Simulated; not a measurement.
# CH4BrFGe: rigid scan of one bond length, by script

How does the energy of CH4BrFGe change as one bond is stretched? Aim: a rigid scan of one bond length, for CH4BrFGe, run from a script. SMILES: F[CH]([GeH3])Br.

Program: the Python package of the program. Level of theory: B3LYP+D3(BJ)/def2-SVP. These are calculated values, not measurements.

### Step 1. The system

Bond lengths: F1–C2 1.344 Å, C2–Ge3 1.920 Å, C2–Br4 1.855 Å, C2–H5 1.127 Å, Ge3–H6 1.551 Å, Ge3–H7 1.608 Å, Ge3–H8 1.531 Å. Angles: F1–C2–Ge3 108.1°, F1–C2–Br4 112.1°, F1–C2–H5 108.5°, Ge3–C2–Br4 108.8°, Ge3–C2–H5 110.1°, Br4–C2–H5 109.2°, C2–Ge3–H6 110.6°, C2–Ge3–H7 109.6°, C2–Ge3–H8 111.1°, H6–Ge3–H7 107.9°, H6–Ge3–H8 111.2°, H7–Ge3–H8 106.4°.

Input file ch4brfge.xyz:

```xyz
8

F    -0.19790    1.66810   -0.89270
C    -0.35290    0.33320   -0.86230
Ge    0.44820   -0.32340    0.75400
Br   -2.14020   -0.16170   -0.88920
H     0.16720   -0.10840   -1.75930
H    -0.23840    0.30220    1.99600
H     2.00280    0.08560    0.78970
H     0.40350   -1.85280    0.80810
```

### Step 2. Script

File scan.py:

```python
"""Stretching a bond of CH4BrFGe, the rest held rigid."""

import dft as az
import matplotlib.pyplot as plt
import numpy as np

geometry = az.Crystal.molecule_from_extxyz("ch4brfge.xyz")

symbols = [site.symbol for site in geometry.cartesian_sites]
start = np.array([site.position_ang for site in geometry.cartesian_sites])
axis = (start[3] - start[1]) / np.linalg.norm(start[3] - start[1])
moving = [3]
lengths, energies = [1.58, 1.71, 1.85, 2.04, 2.32, 2.78, 3.34, 4.08], []
for length in lengths:
    xyz = start.copy()
    xyz[moving] += (length - np.linalg.norm(start[3] - start[1])) * axis
    point = az.Crystal.molecule()
    for symbol, place in zip(symbols, xyz):
        point = point.atom(symbol, place.tolist())
    calculation = point.calculation()
    calculation = calculation.basis(gaussian="def2-SVP")
    calculation = calculation.functional("b3lyp", dispersion="d3bj")
    data = calculation.run(threads=1).report
    energies.append(data["free_energy_ev"])
    print(f"r = {length:6.3f} A  E = {energies[-1]:.5f} eV  <S^2> = {abs(data['mean_field']['state']['spin_squared']):.3f}")

print("energy above the lowest point (eV):", [round(e - min(energies), 3) for e in energies])
plt.figure(figsize=(4.5, 3))
plt.plot(lengths, np.array(energies) - min(energies), "o-")
plt.xlabel("bond length (A)")
plt.ylabel("E - E(min) (eV)")
plt.tight_layout()
plt.savefig("scan.png", dpi=100)
```

### Step 3. The calls as engine input

The package turns the script's settings into the engine's input (first run):

```yaml
crystal:
  periodic: [false, false, false]
  atoms:
    - { symbol: F, position_ang: [-0.1979, 1.6681, -0.8927] }
    - { symbol: C, position_ang: [-0.3529, 0.3332, -0.8623] }
    - { symbol: Ge, position_ang: [0.4482, -0.3234, 0.754] }
    - { symbol: Br, position_ang: [-1.8754430545798026, -0.08838930101915984, -0.8852152398412111] }
    - { symbol: H, position_ang: [0.1672, -0.1084, -1.7593] }
    - { symbol: H, position_ang: [-0.2384, 0.3022, 1.996] }
    - { symbol: H, position_ang: [2.0028, 0.0856, 0.7897] }
    - { symbol: H, position_ang: [0.4035, -1.8528, 0.8081] }
basis:
  gaussian:
    orbitals: def2-SVP
hamiltonian:
  xc: b3lyp
  dispersion: d3bj
```

### Step 4. Launch

Launch:

```console
$ python scan.py
```

The program printed:

```text
r =  1.580 A  E = -130364.39639 eV  <S^2> = 0.000
r =  1.710 A  E = -130365.86625 eV  <S^2> = 0.000
r =  1.850 A  E = -130366.51607 eV  <S^2> = 0.000
r =  2.040 A  E = -130366.60745 eV  <S^2> = 0.000
r =  2.320 A  E = -130366.08003 eV  <S^2> = 0.000
r =  2.780 A  E = -130364.92052 eV  <S^2> = 0.000
r =  3.340 A  E = -130363.78184 eV  <S^2> = 0.000
r =  4.080 A  E = -130362.89369 eV  <S^2> = 0.000
energy above the lowest point (eV): [2.211, 0.741, 0.091, 0.0, 0.527, 1.687, 2.826, 3.714]
```

Wall time 38 s (1 thread of Arm Neoverse V2, shared host); peak memory 0.38 GiB.

### Step 5. What changed from run to run

The engine's inputs for some of the other runs:

Run 2, against run 1:

```diff
@@ -7 +7 @@
-    - { symbol: Br, position_ang: [-1.8754430545798026, -0.08838930101915984, -0.8852152398412111] }
+    - { symbol: Br, position_ang: [-2.0007155843870015, -0.1230770283182046, -0.8871006709673868] }
```

Run 4, against run 1:

```diff
@@ -7 +7 @@
-    - { symbol: Br, position_ang: [-1.8754430545798026, -0.08838930101915984, -0.8852152398412111] }
+    - { symbol: Br, position_ang: [-2.3187150831283527, -0.21113048992347216, -0.8918867653646018] }
```

Run 6, against run 1:

```diff
@@ -7 +7 @@
-    - { symbol: Br, position_ang: [-1.8754430545798026, -0.08838930101915984, -0.8852152398412111] }
+    - { symbol: Br, position_ang: [-3.031804868184716, -0.4085837068564963, -0.9026192194674475] }
```

### Step 6. The engine's runs

The 8 runs, in the order started:

```tsv
run	distance (Å)	energy from run 4 (eV)	SCF cycles	CPU time (s)
1	1.58	2.2111	16	3.9
2	1.71	0.7412	16	3.9
3	1.85	0.0914	16	3.8
4	2.04	0.0000	17	3.8
5	2.32	0.5274	16	3.7
6	2.78	1.6869	18	3.8
7	3.34	2.8256	18	3.6
8	4.08	3.7138	72	10
```

### Step 7. Results

| quantity | value |
| --- | --- |
| runs compared | 8 |
| range of energy | 3.714 eV |
| lowest point, distance (Å) | 2.04 |

The curve has its lowest point inside the range, at 2.04. The ends stand 2.21 and 3.71 eV above it. The distance scanned is the script's pair 1, 3. The rest of the molecule is held rigid at a force-field or estimated start geometry, and the basis set is modest; single-reference methods fail as a bond breaks. b3lyp holds the VWN-RPA fit, as in Gaussian; the form of ORCA and Turbomole is b3lyp5. The orbitals are restricted, so S² is zero by construction. Toward dissociation an unrestricted state can lie under the restricted one, by tenths of an eV for polar bonds under a functional and by 1 to 2 eV or more for others.
